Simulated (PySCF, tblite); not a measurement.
# C8H14Ge: geometry, infrared bands and NMR shifts

Aim: predict the infrared bands and NMR shifts of C8H14Ge (`C=CC[C](=C)[GeH]1[CH2]C[CH2]1`).

Programs: tblite 0.8.0 and PySCF 2.14.0, with density-fitted response routines of our own. Each step states its level of theory. These are calculated values for one molecule in the gas phase, unless marked as measured. Atoms count from 0, in the outputs and in this text.

## 1. The molecule as given

23 atoms, charge 0, multiplicity 1; geometry from: force field or distance geometry start.

Bonds of the start (Å): C0–C1 1.32, C1–C2 1.51, C2–C3 1.51, C3–C4 1.35, C3–Ge5 1.93, Ge5–C6 1.94, C6–C7 1.53, C7–C8 1.52, C8–Ge5 1.93, C0–H9 1.09, C0–H10 1.08, C1–H11 1.09, C2–H12 1.11, C2–H13 1.10, C4–H14 1.08, C4–H15 1.09, Ge5–H16 1.55, C6–H17 1.12, C6–H18 1.10, C7–H19 1.11, C7–H20 1.12, C8–H21 1.11, C8–H22 1.12.

## 2. Optimising the geometry with GFN2-xTB

Job settings and geometry (Å):

```
{"job": {"kind": "relax", "xc": "GFN2-xTB", "basis": "xTB"}, "charge": 0, "multiplicity": 1}
C      2.182200     0.886700    -0.946500
C      2.576300     0.098000     0.037500
C      1.707100    -0.987500     0.618400
C      0.507900    -0.390100     1.323400
C      0.666300     0.310400     2.462900
Ge    -1.280300    -0.711300     0.662400
C     -1.413100    -0.964100    -1.254300
C     -2.006200     0.417000    -1.518800
C     -2.030400     0.903900    -0.076100
H      1.176900     0.788000    -1.367200
H      2.834500     1.652200    -1.337300
H      3.578200     0.216700     0.451500
H      1.363400    -1.656800    -0.192900
H      2.289200    -1.600000     1.327600
H      1.653700     0.500100     2.867000
H     -0.194100     0.723700     2.989300
H     -2.261400    -1.522900     1.540500
H     -2.123100    -1.791600    -1.498000
H     -0.423500    -1.094000    -1.726600
H     -1.338200     1.033900    -2.152000
H     -3.040100     0.345300    -1.944000
H     -1.367800     1.783000     0.080100
H     -3.062200     1.086500     0.305400
```

Started as:

```bash
$ OMP_NUM_THREADS=1 python probes_run.py task.json out
```

This one command runs all jobs of the session in turn.

The log of the run:

```text
step      E/eV     max force
  0    -709.12859    2.390
  1    -709.30695    1.080
  2    -709.37072    0.775
  3    -709.43357    0.673
  4    -709.49712    0.366
  5    -709.51694    0.333
  6    -709.53336    0.247
  7    -709.54037    0.196
  8    -709.54554    0.180
  9    -709.54864    0.181
 10    -709.55100    0.098
 11    -709.55289    0.088
 12    -709.55466    0.091
 13    -709.55666    0.101
 14    -709.55857    0.085
 15    -709.56011    0.080
 16    -709.56128    0.072
 17    -709.56229    0.071
 18    -709.56335    0.104
 19    -709.56453    0.114
 20    -709.56576    0.081
 21    -709.56697    0.067
 22    -709.56811    0.092
 23    -709.56912    0.103
 24    -709.57003    0.088
 25    -709.57097    0.064
 26    -709.57207    0.090
 27    -709.57333    0.132
 28    -709.57455    0.114
 29    -709.57545    0.071
 30    -709.57608    0.052
 31    -709.57668    0.088
 32    -709.57739    0.113
 33    -709.57822    0.097
 34    -709.57905    0.066
 35    -709.57974    0.062
 36    -709.58027    0.075
 37    -709.58066    0.064
 38    -709.58098    0.053
 39    -709.58129    0.047
 40    -709.58162    0.061
 41    -709.58198    0.060
 42    -709.58238    0.044
 43    -709.58277    0.042
 44    -709.58313    0.048
 45    -709.58352    0.060
 46    -709.58395    0.053
 47    -709.58438    0.048
 48    -709.58477    0.050
 49    -709.58508    0.058
 50    -709.58533    0.052
 51    -709.58558    0.048
 52    -709.58587    0.044
 53    -709.58622    0.052
 54    -709.58661    0.058
 55    -709.58707    0.054
 56    -709.58765    0.060
 57    -709.58837    0.066
 58    -709.58918    0.084
 59    -709.58988    0.080
 60    -709.59039    0.056
 61    -709.59076    0.050
 62    -709.59109    0.056
 63    -709.59139    0.044
 64    -709.59166    0.045
 65    -709.59194    0.050
 66    -709.59228    0.078
 67    -709.59276    0.091
 68    -709.59342    0.075
 69    -709.59404    0.058
 70    -709.59462    0.069
 71    -709.59546    0.082
 72    -709.59665    0.095
 73    -709.59813    0.095
 74    -709.59908    0.167
 75    -709.60057    0.092
 76    -709.60186    0.087
 77    -709.60583    0.119
 78    -709.60824    0.148
 79    -709.61307    0.164
 80    -709.61777    0.157
 81    -709.61900    0.359
 82    -709.62647    0.188
 83    -709.63055    0.191
 84    -709.63573    0.215
 85    -709.63893    0.210
 86    -709.64421    0.145
 87    -709.65048    0.239
 88    -709.65756    0.351
 89    -709.66097    0.433
 90    -709.66974    0.292
 91    -709.67528    0.180
 92    -709.68231    0.215
 93    -709.68720    0.186
 94    -709.69362    0.153
 95    -709.69681    0.140
 96    -709.69952    0.212
 97    -709.70289    0.147
 98    -709.70591    0.100
 99    -709.71082    0.167
100    -709.71257    0.116
101    -709.71507    0.131
102    -709.71723    0.163
103    -709.71966    0.145
104    -709.72278    0.135
105    -709.72522    0.225
106    -709.72887    0.191
107    -709.73217    0.122
108    -709.73542    0.176
109    -709.73672    0.077
110    -709.73778    0.073
111    -709.73928    0.069
112    -709.73998    0.074
113    -709.74083    0.054
114    -709.74134    0.056
115    -709.74185    0.050
116    -709.74235    0.058
117    -709.74284    0.054
118    -709.74329    0.050
119    -709.74369    0.049
120    -709.74404    0.054
121    -709.74435    0.048
122    -709.74469    0.043
123    -709.74504    0.040
124    -709.74532    0.037
125    -709.74560    0.039
126    -709.74590    0.032
127    -709.74616    0.032
128    -709.74638    0.043
129    -709.74656    0.036
130    -709.74672    0.028
131    -709.74686    0.025
132    -709.74695    0.026
133    -709.74699    0.017
134    -709.74703    0.020
135    -709.74710    0.020
136    -709.74720    0.021
137    -709.74730    0.028
138    -709.74740    0.028
139    -709.74750    0.023
140    -709.74758    0.018
141    -709.74765    0.015
142    -709.74771    0.023
143    -709.74777    0.023
144    -709.74783    0.022
145    -709.74788    0.016
146    -709.74792    0.014
147    -709.74795    0.015
148    -709.74798    0.011
149    -709.74800    0.010
```

Relaxation path: (not every step is listed)

```csv
step,energy from step 0 (eV),largest force (eV/Å)
0,0.0000,2.3901
1,-0.1784,1.0795
2,-0.2421,0.7745
3,-0.3050,0.6731
4,-0.3685,0.3662
5,-0.3883,0.3327
6,-0.4048,0.2473
7,-0.4118,0.1961
8,-0.4169,0.1802
21,-0.4384,0.0672
34,-0.4505,0.0664
47,-0.4558,0.0484
60,-0.4618,0.0559
73,-0.4695,0.0947
86,-0.5156,0.1449
99,-0.5822,0.1674
112,-0.6114,0.0744
125,-0.6170,0.0393
138,-0.6188,0.0284
144,-0.6192,0.0217
145,-0.6193,0.0162
146,-0.6193,0.0142
147,-0.6194,0.0151
148,-0.6194,0.0110
149,-0.6194,0.0103
```

Close pairs (by a distance rule), those that changed most:

```csv
bond,before (Å),after (Å),change (Å)
Ge5–C8,1.928,2.003,+0.075
Ge5–C6,1.938,2.003,+0.065
C3–Ge5,1.933,1.982,+0.048
C7–H20,1.120,1.091,-0.030
C6–H17,1.117,1.089,-0.029
C8–H22,1.115,1.089,-0.026
C8–H21,1.112,1.087,-0.025
C3–C4,1.347,1.324,-0.023
```

The final coordinates are the input of the step that follows.

## 3. Infrared spectrum with GFN2-xTB

Job settings and geometry (Å):

```
{"job": {"kind": "ir", "xc": "GFN2-xTB", "basis": "xTB"}, "charge": 0, "multiplicity": 1}
C      1.939761     0.861111    -1.403257
C      1.839878     0.722535    -0.094246
C      1.740358    -0.593735     0.613578
C      0.596348    -0.591329     1.583440
C      0.767313    -0.740766     2.887336
Ge    -1.221695    -0.337534     0.836638
C     -1.663138    -1.101228    -0.961355
C     -1.579566     0.304286    -1.584406
C     -1.657539     1.217463    -0.348714
H      1.959639     0.008812    -2.064246
H      2.024027     1.827854    -1.871358
H      1.837754     1.590377     0.553750
H      1.594369    -1.392008    -0.119069
H      2.676635    -0.784543     1.148853
H      1.743338    -0.882707     3.328998
H     -0.069310    -0.732452     3.568002
H     -2.206040    -0.615465     1.974714
H     -2.676219    -1.497924    -1.000652
H     -1.002272    -1.829580    -1.426259
H     -0.617849     0.437805    -2.077812
H     -2.363132     0.501122    -2.317047
H     -0.995951     2.078739    -0.395378
H     -2.671463     1.576152    -0.179144
```

The log of the run:

```text
mode    cm-1     km/mol
  1      25.3      0.08
  2      54.8      0.20
  3      78.8      0.13
  4     104.3      0.08
  5     107.7      0.44
  6     147.3      0.31
  7     172.8      2.41
  8     269.9      2.23
  9     292.0      6.85
 10     391.4      6.91
 11     416.0     14.21
 12     458.8      5.09
 13     506.5     44.87
 14     523.7      4.54
 15     573.3    107.83
 16     602.7     25.54
 17     635.5      8.73
 18     671.1    149.05
 19     681.8      6.46
 20     706.4      4.64
 21     770.6     40.06
 22     870.7     41.17
 23     895.9     18.14
 24     897.1     20.89
 25     911.5      7.77
 26     932.7      1.55
 27     966.9      0.99
 28     988.6      9.28
 29     997.1      0.59
 30    1023.1     16.07
 31    1051.6      0.29
 32    1087.9      1.72
 33    1125.5      2.18
 34    1156.9      6.59
 35    1168.8      1.67
 36    1193.8      8.10
 37    1202.5      3.22
 38    1222.7      0.09
 39    1261.4      0.41
 40    1296.7      2.45
 41    1298.8      1.33
 42    1404.4      0.87
 43    1415.2      2.37
 44    1448.4      1.39
 45    1451.0      0.54
 46    1457.0      3.94
 47    1495.3      0.08
 48    1671.9      0.82
 49    1712.6     12.15
 50    1799.2    544.69
 51    2928.2     53.60
 52    2953.5     22.09
 53    2967.1     29.75
 54    2980.2      0.66
 55    2987.1     86.97
 56    2992.5     48.28
 57    2998.8     49.11
 58    3007.6     62.01
 59    3046.1     33.18
 60    3054.5     49.53
 61    3087.4     44.75
 62    3088.8     20.80
 63    3116.4     49.17
```

Hardware: 1 thread of Arm Neoverse N1, shared host.

Which atoms move in the most intense modes:

```csv
cm⁻¹,km/mol,atoms
573,107.8,"C8 27 %, C6 26 %, Ge5 16 %, H16 11 %"
671,149.1,H16 44 %
1799,544.7,H16 97 %
2928,53.6,H13 90 %
2987,87.0,"H22 30 %, H18 25 %, H20 25 %"
3008,62.0,"H19 53 %, H21 32 %"
3054,49.5,"H14 80 %, H15 15 %"
3116,49.2,"H10 69 %, H9 20 %"
```

## 4. Nuclear shieldings: PBE0/pcSseg-1

Settings changed since step 3:

```diff
@@ -1,2 +1,2 @@
-{"job": {"kind": "ir", "xc": "GFN2-xTB", "basis": "xTB"}, "charge": 0, "multiplicity": 1}
+{"job": {"kind": "nmr", "xc": "PBE0", "basis": "pcSseg-1"}, "charge": 0, "multiplicity": 1}
 C      1.939761     0.861111    -1.403257
```

With the program's defaults for keys left out, this is: GIAO PBE0/pcSseg-1 NMR shielding, non-relativistic, gas phase.

The log of the run:

```text
coarse grid: 83464 points
cycle   1  E = -2389.1870898793  dE =  2.862e-01  |g| = 9.807e-01  |ddm| = 4.402e+00
cycle   2  E = -2389.1305695618  dE =  5.652e-02  |g| = 1.070e+00  |ddm| = 1.265e+00
cycle   3  E = -2389.2968553925  dE = -1.663e-01  |g| = 1.180e-01  |ddm| = 8.255e-01
cycle   4  E = -2389.2995944523  dE = -2.739e-03  |g| = 5.154e-02  |ddm| = 1.557e-01
cycle   5  E = -2389.3002987443  dE = -7.043e-04  |g| = 8.401e-03  |ddm| = 5.360e-02
cycle   6  E = -2389.3003143670  dE = -1.562e-05  |g| = 3.043e-03  |ddm| = 1.107e-02
cycle   7  E = -2389.3003163117  dE = -1.945e-06  |g| = 1.193e-03  |ddm| = 3.044e-03
final grid: 177912 points
cycle   8  E = -2389.3003403044  dE =  7.821e-07  |g| = 2.220e-03  |ddm| = 3.965e-03
cycle   9  E = -2389.3003368907  dE =  3.414e-06  |g| = 4.261e-03  |ddm| = 5.370e-03
cycle  10  E = -2389.3003415848  dE = -4.694e-06  |g| = 1.345e-04  |ddm| = 3.539e-03
cycle  11  E = -2389.3003415895  dE = -4.667e-09  |g| = 3.112e-05  |ddm| = 1.521e-04
cycle  12  E = -2389.3003415897  dE = -1.901e-10  |g| = 6.721e-06  |ddm| = 3.130e-05
converged SCF energy = -2389.3003415897

GIAO shielding tensors (ppm)
atom      isotropic    diamagn.    paramagn.     s11        s22        s33       span
  0 C       62.718     255.201    -192.483    -50.265     79.678    158.740    209.004
  1 C       38.731     258.034    -219.302    -83.826     47.840    152.179    236.005
  2 C      136.709     245.927    -109.219    119.967    137.891    152.267     32.300
  3 C       26.659     264.878    -238.218    -83.712      5.872    157.818    241.530
  4 C       54.567     251.846    -197.279    -53.991     75.031    142.662    196.654
  5 Ge    1345.592    2754.665   -1409.073   1292.656   1345.896   1398.224    105.568
  6 C      164.179     252.342     -88.163    132.564    169.124    190.850     58.286
  7 C      161.939     250.783     -88.843    139.472    170.028    176.317     36.845
  8 C      160.919     251.674     -90.755    132.199    168.649    181.910     49.710
  9 H       25.941      31.959      -6.018     21.641     26.625     29.559      7.918
 10 H       26.266      30.043      -3.777     22.593     25.977     30.228      7.636
 11 H       25.606      32.851      -7.245     21.953     26.628     28.239      6.286
 12 H       28.280      31.864      -3.584     26.286     27.681     30.873      4.587
 13 H       28.389      31.070      -2.681     24.604     27.567     32.996      8.393
 14 H       25.617      30.467      -4.850     22.133     24.758     29.960      7.827
 15 H       26.023      31.204      -5.181     22.845     23.623     31.602      8.757
 16 H       26.423      30.603      -4.180     19.763     22.388     37.118     17.355
 17 H       29.650      31.068      -1.418     25.898     27.225     35.828      9.931
 18 H       29.904      32.019      -2.116     26.230     26.941     36.541     10.311
 19 H       29.032      33.068      -4.036     25.534     28.141     33.421      7.887
 20 H       29.672      30.263      -0.590     25.115     26.755     37.147     12.032
 21 H       30.077      32.495      -2.418     26.091     27.825     36.315     10.223
 22 H       29.638      31.384      -1.746     26.004     27.288     35.622      9.618
```

Wall time 2.1 min (1 thread of Arm Neoverse N1, shared host); peak memory 1.1 GiB.

Shifts follow as δ = σ(reference) − σ, with reference shieldings (ppm) from runs at the same level and on the same kind of geometry: 1H TMS 31.72, 13C TMS 186.9, 73Ge GeMe4 1331. The references are single molecules in the gas phase. Atoms listed in one row are averaged.

```csv
atoms,environment,σ (ppm),δ (ppm)
C3,fully substituted alkene carbon,26.7,160.3
C1,alkene CH,38.7,148.2
C4,terminal =CH2 carbon,54.6,132.4
C0,terminal =CH2 carbon,62.7,124.2
C2,allylic sp3 CH2,136.7,50.2
C7,sp3 CH2 in a ring,161.9,25.0
"C6, C8",sp3 CH2 bonded to Ge,162.5,24.4
H11,hydrogen on an alkene CH,25.61,6.11
H14,hydrogen on a terminal =CH2 carbon,25.62,6.10
H9,hydrogen on a terminal =CH2 carbon,25.94,5.78
H15,hydrogen on a terminal =CH2 carbon,26.02,5.69
H10,hydrogen on a terminal =CH2 carbon,26.27,5.45
H16,"hydrogen on a germanium bonded to 3 C, in a 4-membered ring",26.42,5.29
"H12, H13",hydrogen on an allylic sp3 CH2,28.33,3.38
H19,hydrogen on an sp3 CH2 in a ring,29.03,2.69
"H17, H22",hydrogen on an sp3 CH2 bonded to Ge,29.64,2.07
H20,hydrogen on an sp3 CH2 in a ring,29.67,2.04
"H18, H21",hydrogen on an sp3 CH2 bonded to Ge,29.99,1.73
Ge5,"germanium bonded to 3 C, H, in a 4-membered ring",1346,-15
```

Charges from the same density, by scheme (e):

```
 atoms  Mulliken    IAO  Hirshfeld  ESP fit
    C0     -0.15  -0.32      -0.09    -0.58
    C1     -0.25  -0.13      -0.03     0.03
    C2     -0.06  -0.26      -0.07    -0.30
    C3     -0.65  -0.20      -0.07    -0.01
    C4     -0.07  -0.31      -0.10    -0.48
   Ge5      0.70   0.71       0.36     0.47
C6, C8     -0.44  -0.50      -0.16    -0.55
    C7     -0.21  -0.25      -0.08     0.39
```

Mayer bond orders: C0–C1 1.97, C1–C2 1.01, C2–C3 1.02, C3–C4 1.99, C3–Ge5 0.79, Ge5–C6 0.97, C6–C7 0.99, C7–C8 0.99, C8–Ge5 0.97.

Ring of atoms Ge5, C6, C7, C8: NICS(0) 1.5, NICS(1) -0.3, NICS(1)zz 4.1 ppm (means of both faces).

The fields below are evaluated on a grid from the run's orbitals.

Frontier orbitals at PBE0/pcSseg-1, with the share of their density that lies nearest to each atom:

```
orbital  energy (eV)                                                   lies on
   HOMO        -7.23  C4, C8 about 18 % each; C3, C6 about 14 % each; Ge5 11 %
   LUMO        -0.46    C3, C4 about 20 % each; C0, C1 about 9 % each; Ge5 7 %
```

ELF in a plane through or near 9 of the atoms.

Ten even steps from '0' (0.00) to '9' (1.00):
```
0000000000000000000000000000
0000000000000000000000000000
0000000000000010000000000000
0000000010007999600000000000
0000002897009999810000000000
0000003999207999500000000000
0000244797103212210000000000
0005999496554365110000000000
0006999767368231213346620000
0000563115565322155599991000
0000000125630000152499991000
0000005755885410399647840000
0000001114545872079710000000
0000000005788254001100000000
0000000016785265100000000000
0000000005655775100000000000
0000000001222453000000000000
0000000000000000000000000000
0000000000000000000000000000
0000000000000000000000000000
```
The map spans 12.5 Å across and 11.6 Å up, centred on the molecule. Atoms in the plane (x, y in Å): C0 (-0.3, -2.5), C1 (-1.1, -1.6), C3 (-1.6, 0.8), C4 (-2.6, 1.6), Ge5 (0.3, 1.5), C7 (2.3, 0.0), H14 (-3.6, 1.2), H16 (0.1, 3.0), H20 (3.4, 0.0).

log10 of the density (e/Å³) in the same plane.

Ten even steps from '0' (-4.0) to '9' (2.3):
```
0000000000000000000000000000
0000000000000000000000000000
0000000000011222110000000000
0000011222223443321000000000
0000123444334555432100000000
0001234565445565433210000000
0012345666545566543321100000
0013456696655797554332210000
0013456666766676555554331000
0012344456665555566666532000
0001233455655444566666532000
0000123455665544456554432000
0000123345676654445433210000
0000012335566665433321100000
0000001234556765432110000000
0000000123445655321000000000
0000000012334443321000000000
0000000001122222100000000000
0000000000000100000000000000
0000000000000000000000000000
```
The map spans 12.5 Å across and 11.6 Å up, centred on the molecule. Atoms in the plane (x, y in Å): C0 (-0.3, -2.5), C1 (-1.1, -1.6), C3 (-1.6, 0.8), C4 (-2.6, 1.6), Ge5 (0.3, 1.5), C7 (2.3, 0.0), H14 (-3.6, 1.2), H16 (0.1, 3.0), H20 (3.4, 0.0).

On the surface of density 0.002 e/bohr³ the electrostatic potential runs from -0.55 V near C0 to 0.75 V near H9.

## 5. Outcome

| quantity | value |
| --- | --- |
| strongest single infrared mode (GFN2-xTB) | 1799 cm⁻¹, 545 km/mol |
| zero-point energy (GFN2-xTB) | 118.4 kcal/mol |
| 13C shifts against TMS (PBE0/pcSseg-1, means over atoms taken as alike) | 160.3, 148.2, 132.4, 124.2, 50.2, 25.0, 24.4 ppm |
| 1H shifts against TMS (PBE0/pcSseg-1, means over atoms taken as alike) | 6.11, 6.10, 5.78, 5.69, 5.45, 5.29, 3.38, 2.69, 2.07, 2.04, 1.73 ppm |
| 73Ge shifts against GeMe4 (PBE0/pcSseg-1) | -15 ppm |
| surface potential, least and greatest | -0.55 V and 0.75 V |

What this shows: The optimisation took 149 steps and gained 0.619 eV; among the close pairs (by a distance rule), Ge5–C8 changed most, from 1.928 to 2.003 Å. No mode is imaginary among the 63: a minimum at this level. The strongest single mode, at 1799 cm⁻¹, moves mainly H16. GFN2-xTB is a fitted tight-binding method: band positions and strengths are rough. Its intensities can rank the bands wrongly. The most deshielded hydrogen is H11 (hydrogen on an alkene CH), at 6.11 ppm: a vinylic proton, deshielded by the sp2 carbon and the C=C anisotropy. At PBE0/pcSseg-1, counted by nearest atom on the grid, the HOMO lies on C4, C8 about 18 % each; C3, C6 about 14 % each, the LUMO on C3, C4 about 20 % each; C0, C1 about 9 % each. Spin-orbit coupling is left out, which matters for shieldings and couplings at and beside the heavy atoms.
